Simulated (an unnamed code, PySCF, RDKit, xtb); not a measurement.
# ZrBrF3: which of the isomers drawn lies lowest?, part 2 of 2

Which of a sample of isomers of ZrBrF3 is the most stable in the gas at 298.15 K, and what are its properties? The sample is small against all isomers, and the most stable one of this formula need not be in it. One structure proposed beforehand is put among the starts (marked given), to see whether the search confirms or beats it.

xtb, the unnamed code and PySCF; isolated molecules. Earlier steps stand in the parts before.

**13. Density, orbitals and dipole (PBE0/def2-TZVPD)**

File input.yaml:

```yaml
crystal:
  periodic: [false, false, false]
  atoms:
    - symbol: Br
      position_ang: [-1.196015, -1.225196, -1.670658]
    - symbol: F
      position_ang: [-0.764351, -0.169251, 1.751928]
    - symbol: F
      position_ang: [1.839086, -0.599468, 0.176436]
    - symbol: F
      position_ang: [0.104377, 1.878072, -0.369143]
    - symbol: Zr
      position_ang: [0.066702, 0.042244, 0.069938]
basis:
  gaussian:
    orbitals: def2-TZVPD
hamiltonian:
  xc: {name: PBE0}
output:
  forces: true
  orbitals: {seedname: orbitals}
```

The run is started by

```sh
$ dft run input.yaml --threads 2 --pin off --max-ram 5220MiB --events-out events.jsonl --progress --plain --runs-dir runs
```

The program printed, cut to the lines that bear on the results:

```text
Warning: RAYON_NUM_THREADS=2 ignored (pool sized by the plan → 2); use --threads N
Functional definition: PBE0
  name "PBE0"
[...]
1462 factors; their error is unknown
[...]
mean field -79474.19287890 eV, -2920.6227187569 hartree, gradient 6.4e-5 eV, S^2 0.000000; 0 other end points of the search recorded, 0 dependent functions left out
[...]
reference -79474.19293014 eV, -2920.6227206398 hartree; 37, 37 occupied and 180, 180 virtual orbitals, 1462 factors
Total energy: -79474.19293014 eV, -2920.6227206398 hartree
Atom 0 at    -1.196015    -1.225196    -1.670658 Å, force    -0.014967    -0.015009    -0.020629 eV/Å
Atom 1 at    -0.764351    -0.169251     1.751928 Å, force    -0.009227    -0.001930     0.020541 eV/Å
Atom 2 at     1.839086    -0.599468     0.176436 Å, force     0.021355    -0.006985     0.002011 eV/Å
Atom 3 at     0.104377     1.878072    -0.369143 Å, force     0.000977     0.022148    -0.004413 eV/Å
Atom 4 at     0.066702     0.042244     0.069938 Å, force     0.001862     0.001777     0.002489 eV/Å
Dipole moment:     0.003060     0.003090     0.004260 e Å
```

Wall time 11 s (2 threads of Arm Neoverse V1, shared host); peak memory 0.67 GiB.

**14. Frequencies after a tight-binding relaxation (GFN2-xTB)**

File start.xyz:

```xyz
5
c009
Br    -1.196015    -1.225196    -1.670658
F     -0.764351    -0.169251     1.751928
F      1.839086    -0.599468     0.176436
F      0.104377     1.878072    -0.369143
Zr     0.066702     0.042244     0.069938
```

The run is started by

```sh
$ xtb start.xyz --gfn 2 --ohess tight
```

The program printed, cut to the lines that bear on the results:

```text
* xtb version 6.7.1
[...]
          :  # basis functions                  32          :
[...]
          :  # electrons                        32          :
[...]
          :  Hamiltonian                  GFN2-xTB          :
[...]
          :  net charge                          0          :
          :  unpaired electrons                  0          :
[...]
   *** convergence criteria satisfied after 11 iterations ***
[...]
   *** GEOMETRY OPTIMIZATION CONVERGED AFTER 6 ITERATIONS ***
[...]
   *** convergence criteria satisfied after 3 iterations ***
[...]
         ::                     SUMMARY                     ::
         :::::::::::::::::::::::::::::::::::::::::::::::::::::
         :: total energy             -20.297026020562 Eh    ::
         :: gradient norm              0.000191161920 Eh/a0 ::
         :: HOMO-LUMO gap              4.021870176134 eV    ::
         ::.................................................::
         :: SCC energy               -20.347134163421 Eh    ::
         :: -> isotropic ES            0.080877663657 Eh    ::
         :: -> anisotropic ES         -0.013698160497 Eh    ::
         :: -> anisotropic XC         -0.021672207738 Eh    ::
         :: -> dispersion             -0.002541864879 Eh    ::
         :: repulsion energy           0.050108142859 Eh    ::
         :: add. restraining           0.000000000000 Eh    ::
         :: total charge              -0.000000000000 e     ::
         :::::::::::::::::::::::::::::::::::::::::::::::::::::
[...]
        16        2.0000           -0.4656267             -12.6703 (HOMO)
        17                         -0.3178257              -8.6485 (LUMO)
[...]
     #   Z          covCN         q      C6AA      α(0)
     1  35          0.759    -0.135   188.166    22.115
     2   9          0.641    -0.442    14.090     4.430
     3   9          0.641    -0.442    14.090     4.430
     4   9          0.641    -0.442    14.090     4.430
     5  40          2.682     1.460   100.876    24.111
[...]
          | TOTAL ENERGY              -20.297026020562 Eh   |
          | TOTAL ENTHALPY            -20.282869772705 Eh   |
          | TOTAL FREE ENERGY         -20.323988705222 Eh   |
          | GRADIENT NORM               0.000191157029 Eh/α |
[...]
```

**15. Electronic excitations (TD-CAM-B3LYP/def2-SVPD)**

An in-house driver calls PySCF's response routines at TD-CAM-B3LYP/def2-SVPD; it has no typed input.

The program printed:

```text
coarse grid: 31440 points
cycle   1  E = -2920.3909618585  dE = -7.338e+00  |g| = 9.167e-01  |ddm| = 4.199e+00
cycle   2  E = -2920.3726249196  dE =  1.834e-02  |g| = 1.085e+00  |ddm| = 1.777e+00
cycle   3  E = -2920.5665062127  dE = -1.939e-01  |g| = 1.747e-01  |ddm| = 7.550e-01
cycle   4  E = -2920.5728862319  dE = -6.380e-03  |g| = 6.876e-02  |ddm| = 2.724e-01
cycle   5  E = -2920.5739129518  dE = -1.027e-03  |g| = 1.666e-02  |ddm| = 7.902e-02
cycle   6  E = -2920.5739475214  dE = -3.457e-05  |g| = 1.948e-03  |ddm| = 1.545e-02
cycle   7  E = -2920.5739500783  dE = -2.557e-06  |g| = 5.458e-04  |ddm| = 4.993e-03
final grid: 62296 points
cycle   8  E = -2920.5737826571  dE = -4.681e-07  |g| = 5.891e-04  |ddm| = 2.229e-03
cycle   9  E = -2920.5737826473  dE =  9.860e-09  |g| = 7.555e-04  |ddm| = 9.984e-04
cycle  10  E = -2920.5737827394  dE = -9.208e-08  |g| = 9.717e-05  |ddm| = 4.695e-04
cycle  11  E = -2920.5737827423  dE = -2.913e-09  |g| = 3.934e-05  |ddm| = 1.392e-04
cycle  12  E = -2920.5737827431  dE = -7.853e-10  |g| = 1.389e-05  |ddm| = 1.023e-04
converged SCF energy = -2920.5737827431

Static polarisability (au): isotropic 57.431, principal 51.082 51.083 70.129

Singlet excitations
state   eV       nm        f      main configurations
  1   5.9868    207.1   0.00000   H->L 0.39, H-1->L+1 0.39, H-1->L 0.10
  2   6.0856    203.7   0.00067   H->L+1 0.47, H-1->L 0.46
  3   6.0856    203.7   0.00067   H-1->L+1 0.47, H->L 0.46
  4   6.6711    185.9   0.08101   H->L+1 0.33, H-1->L 0.33, H-2->L+2 0.14
  5   6.8343    181.4   0.00368   H->L+2 0.94
  6   6.8343    181.4   0.00368   H-1->L+2 0.94
  7   7.0055    177.0   0.00243   H-2->L 0.94
  8   7.0055    177.0   0.00243   H-2->L+1 0.94

Triplet excitations (Tamm-Dancoff, eV): 5.6863 5.8241 5.8242
```

The roots found:

| excited state | energy (eV) | strength |
| --- | --- | --- |
| 1 | 5.987 | 0.0000 |
| 2 | 6.086 | 0.0007 |
| 3 | 6.086 | 0.0007 |
| 4 | 6.671 | 0.0810 |
| 5 | 6.834 | 0.0037 |
| 6 | 6.834 | 0.0037 |
| 7 | 7.005 | 0.0024 |
| 8 | 7.005 | 0.0024 |

**16. The cation at the same geometry (PBE0/def2-TZVPD)**

File input.yaml:

```yaml
crystal:
  periodic: [false, false, false]
  atoms:
    - {symbol: Br, position_ang: [-1.196015, -1.225196, -1.670658]}
    - {symbol: F, position_ang: [-0.764351, -0.169251, 1.751928]}
    - {symbol: F, position_ang: [1.839086, -0.599468, 0.176436]}
    - {symbol: F, position_ang: [0.104377, 1.878072, -0.369143]}
    - {symbol: Zr, position_ang: [0.066702, 0.042244, 0.069938]}
basis:
  gaussian:
    orbitals: def2-TZVPD
total_charge: 1
magnetization:
  spin_polarized: true
  initial_magnetization: 1
hamiltonian:
  xc: pbe0
```

The run is started by

```sh
$ dft run input.yaml --threads 2 --pin off --max-ram 5220MiB --events-out events.jsonl --progress --plain --runs-dir runs
```

The program printed:

```text
Warning: RAYON_NUM_THREADS=2 ignored (pool sized by the plan → 2); use --threads N
Functional definition: PBE0
  name "PBE0"
  parameter a = 0.25
  parameter kappa = 0.804
  parameter beta = 0.06672455060314922
  exchange = (1 - a)*pbe_x(kappa = kappa, mu = beta*pi^2/3) + a*exact_x
  correlation = pbe_c(beta = beta)
1462 factors; their error is unknown
mean field evaluation 1: about -79444.9460 eV, gradient 7.6e1 eV
mean field evaluation 2: about -79262.1822 eV, gradient 2.4e2 eV
mean field evaluation 4: about -79461.8713 eV, gradient 8.3e0 eV
mean field evaluation 8: about -79462.1753 eV, gradient 8.0e-2 eV
mean field evaluation 16: about -79462.5394 eV, gradient 3.7e-4 eV
mean field evaluation 32: about -79462.5244 eV, gradient 1.6e0 eV
mean field evaluation 64: about -79462.5394 eV, gradient 3.3e-3 eV
mean field -79462.53938489 eV, -2920.1944607509 hartree, gradient 1.5e-6 eV, S^2 0.753512; 8 other end points of the search recorded, 0 dependent functions left out
reference -79462.53943468 eV, -2920.1944625807 hartree; 37, 36 occupied and 180, 181 virtual orbitals, 1462 factors
Total energy: -79462.53943468 eV, -2920.1944625807 hartree
```

Run time: 5 min. Hardware: 2 threads of Arm Neoverse V1, shared host; peak memory 1.3 GiB.

Difference from the parent: 11.65 eV.

**17. The anion at the same geometry (PBE0/def2-TZVPD)**

input.yaml: that of step 16 with these lines changed.

```diff
@@ -11,3 +11,3 @@
     orbitals: def2-TZVPD
-total_charge: 1
+total_charge: -1
 magnetization:
@@ -16,2 +16,4 @@
 hamiltonian:
-  xc: pbe0
+  xc: {name: PBE0}
+scf:
+  lower_state_search: off
```

The run is started by

```sh
$ dft run input.yaml --threads 2 --pin off --max-ram 5220MiB --events-out events.jsonl --progress --plain --runs-dir runs
```

The program printed, cut to the lines that bear on the results:

```text
Warning: RAYON_NUM_THREADS=2 ignored (pool sized by the plan → 2); use --threads N
Functional definition: PBE0
  name "PBE0"
[...]
1462 factors; their error is unknown
[...]
mean field -79474.03780204 eV, -2920.6170197874 hartree, gradient 1.5e-6 eV, S^2 0.752286; 0 other end points of the search recorded, 0 dependent functions left out
reference -79474.03783997 eV, -2920.6170211812 hartree; 38, 37 occupied and 179, 180 virtual orbitals, 1462 factors
Total energy: -79474.03783997 eV, -2920.6170211812 hartree
Checks for a lower state left out: stability, starts, cluster_reference, orbital_swaps, neighbouring_geometries, increment
```

Wall time 22 s (2 threads of Arm Neoverse V1, shared host); peak memory 0.9 GiB.

Parent less the species with the added electron: -0.16 eV. The extra electron isn't bound at this geometry, so the number measures the basis, not the molecule.

**18. The triplet at the same geometry (PBE0/def2-TZVPD)**

File input.yaml:

```yaml
crystal:
  periodic: [false, false, false]
  atoms:
    - symbol: Br
      position_ang: [-1.196015, -1.225196, -1.670658]
    - symbol: F
      position_ang: [-0.764351, -0.169251, 1.751928]
    - symbol: F
      position_ang: [1.839086, -0.599468, 0.176436]
    - symbol: F
      position_ang: [0.104377, 1.878072, -0.369143]
    - symbol: Zr
      position_ang: [0.066702, 0.042244, 0.069938]
basis:
  gaussian:
    orbitals: def2-TZVPD
hamiltonian:
  xc: pbe0
magnetization:
  spin_polarized: true
  initial_magnetization: 2
```

The run is started by

```sh
$ dft run input.yaml --threads 2 --pin off --max-ram 5220MiB --events-out events.jsonl --progress --plain --runs-dir runs
```

The program printed:

```text
Warning: RAYON_NUM_THREADS=2 ignored (pool sized by the plan → 2); use --threads N
Functional definition: PBE0
  name "PBE0"
  parameter a = 0.25
  parameter kappa = 0.804
  parameter beta = 0.06672455060314922
  exchange = (1 - a)*pbe_x(kappa = kappa, mu = beta*pi^2/3) + a*exact_x
  correlation = pbe_c(beta = beta)
1462 factors; their error is unknown
mean field evaluation 1: about -79459.9894 eV, gradient 4.8e1 eV
mean field evaluation 2: about -79419.1980 eV, gradient 1.2e2 eV
mean field evaluation 4: about -79467.5251 eV, gradient 5.9e0 eV
mean field evaluation 8: about -79467.7011 eV, gradient 4.5e-1 eV
mean field evaluation 16: about -79468.1610 eV, gradient 2.6e-1 eV
mean field evaluation 32: about -79468.1628 eV, gradient 2.5e-5 eV
mean field evaluation 64: about -79468.1629 eV, gradient 1.0e-2 eV
mean field -79468.16277556 eV, -2920.4011165465 hartree, gradient 2.2e-6 eV, S^2 2.005062; 6 other end points of the search recorded, 0 dependent functions left out
reference -79468.16283028 eV, -2920.4011185574 hartree; 38, 36 occupied and 179, 181 virtual orbitals, 1462 factors
Total energy: -79468.16283028 eV, -2920.4011185574 hartree
```

It took 3.6 min on 2 threads of Arm Neoverse V1, shared host; peak memory 1.2 GiB.

It lies 6.03 eV above the singlet.

**19. Summary of results**

This closing draws on all 2 parts.

| quantity | value |
| --- | --- |
| lowest structure found | [F][Zr]([F])([F])[Br], singlet, C3v |
| next finalist | [F][Zr]([F])([F])[Br], triplet, 98.8 kcal/mol higher in G |
| share at equilibrium, among the finalists | 100.0 % |
| funnel | 8 starts, 2 minima at GFN2-xTB, 2 screening runs, 2 relaxed, 2 ranked |
| harmonic wavenumbers, lowest and highest (PBE0-D4/def2-SVP) | 113 and 714 cm⁻¹ |
| rotational constants, same geometry | 0.09395, 0.03404 cm⁻¹ |
| dipole moment (PBE0/def2-TZVPD) | 0.03 D |
| HOMO energy (PBE0/def2-TZVPD) | -9.27 eV |
| LUMO energy (PBE0/def2-TZVPD) | -1.91 eV |
| HOMO–LUMO gap (PBE0/def2-TZVPD) | 7.36 eV |
| lowest excitation (TD-CAM-B3LYP/def2-SVPD) | 5.99 eV (f = 0.000) |
| lowest triplet excitation, same level, Tamm-Dancoff | 5.69 eV |
| vertical ionisation energy | 11.65 eV |
| vertical electron affinity | -0.16 eV (unbound: the value depends on the basis) |
| vertical triplet less singlet | +6.03 eV |

What this shows: The lowest structure found is `[F][Zr]([F])([F])[Br]`. Among the finalists first place is clear (98.8 kcal/mol); structures outside the list aren't covered. Spin-orbit coupling, which matters for elements this heavy, is left out. The structure proposed beforehand is the winner. Lowest found is not proven lowest: the search is finite, and each finalist counts with one conformer. Only 1 drawn pattern was tried, so whole families of isomers are missing, and the result ranks this sample alone. The lowest isomer need not be the one that is made and kept in a bottle, which depends on barriers.
